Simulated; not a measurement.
## ClHZn, SMILES [Cl][ZnH]: harmonic frequencies at the relaxed geometry, step by step

Program: the DFT code, driven from Python.

The script reads `clhzn.xyz`:
```text
3

Cl    1.66800   -0.54930    0.84470
Zn   -0.15130   -0.11910   -0.09280
H    -1.52760    0.60370   -0.76510
```

Interactive session:
```pycon
>>> import dft
>>> from ase import Atoms
>>> from ase.thermochemistry import IdealGasThermo
>>> import numpy as np
>>> BASIS = "def2-SVP"
>>> METHOD = "MP2"
>>> clhzn = dft.Crystal.molecule_from_extxyz("clhzn.xyz")
>>> model = clhzn.calculation().basis(gaussian=BASIS).correlation(METHOD)
>>> symbols = [site.symbol for site in clhzn.cartesian_sites]
>>> start = np.array([site.position_ang for site in clhzn.cartesian_sites], dtype=float)
>>> report = model.relax(force_tolerance=0.003).run(threads=1, backend="cpu").report

>>> end = np.array(report["positions_ang"])
>>> print("bond        before    after (A)")
bond        before    after (A)
>>> for i, j in [(0, 1), (1, 2)]:
...     d0, d1 = (np.linalg.norm(xyz[i] - xyz[j]) for xyz in (start, end))
...     print(f"{symbols[i]}{i}-{symbols[j]}{j}".ljust(10), f"{d0:8.4f} {d1:8.4f}")
...
Cl0-Zn1      2.0914   2.1111
Zn1-H2       1.6937   1.5167
>>> # frequencies need a stationary point, so they are taken at the relaxed geometry
>>> minimum = dft.Crystal.molecule()
>>> for symbol, xyz in zip(symbols, end):
...     minimum = minimum.atom(symbol, xyz.tolist())
...
>>> vibrating = (
...     minimum.calculation()
...     .basis(gaussian=BASIS)
...     .correlation(METHOD)
...     .phonons(temperatures=(100, 500, 100))
... )
>>> vib = vibrating.run(threads=1, backend="cpu").report["vibrations"]
>>> sums = vib["harmonic_sums"]
>>> modes = [m["omega_inv_cm"] for m in sums["modes_at_gamma"] if m["rigid_motion"] == "no"]
>>> print("frequencies (1/cm):", " ".join(f"{w:.0f}" for w in modes))
frequencies (1/cm): 442 453 453 1945
>>> print("imaginary modes:", sum(w < 0 for w in modes), " zero-point energy:", round(sums["zero_point_energy_ev"], 4), "eV")
imaginary modes: 0  zero-point energy: 0.2041 eV
>>> # rigid rotor and ideal gas, symmetry number taken as one
>>> gas = IdealGasThermo(vib_energies=[w / 8065.544 for w in modes if w > 0], geometry="linear" if len(modes) == 3 * len(symbols) - 5 else "nonlinear",
...                      atoms=Atoms(symbols, positions=end), symmetrynumber=1, spin=0.0)
>>> print(f"H(298 K) - E = {gas.get_enthalpy(298.15, verbose=False):.4f} eV")
H(298 K) - E = 0.3157 eV
>>> print(f"S(298 K, 1 bar) = {96485.33 * gas.get_entropy(298.15, 1e5, verbose=False):.1f} J/(mol K) with symmetry number 1")
S(298 K, 1 bar) = 244.6 J/(mol K) with symmetry number 1
```

What to keep in mind:
- The frequencies are harmonic and unscaled, in a modest basis. 
- The entropy takes a symmetry number of 1; a symmetric molecule's is lower by R ln(sigma).
- The whole script took 24 s on 1 thread of Arm Neoverse V1, with other jobs on the host, peak memory 0.23 GiB.

(Lines on the test bed's own set-up are left out of the output.)
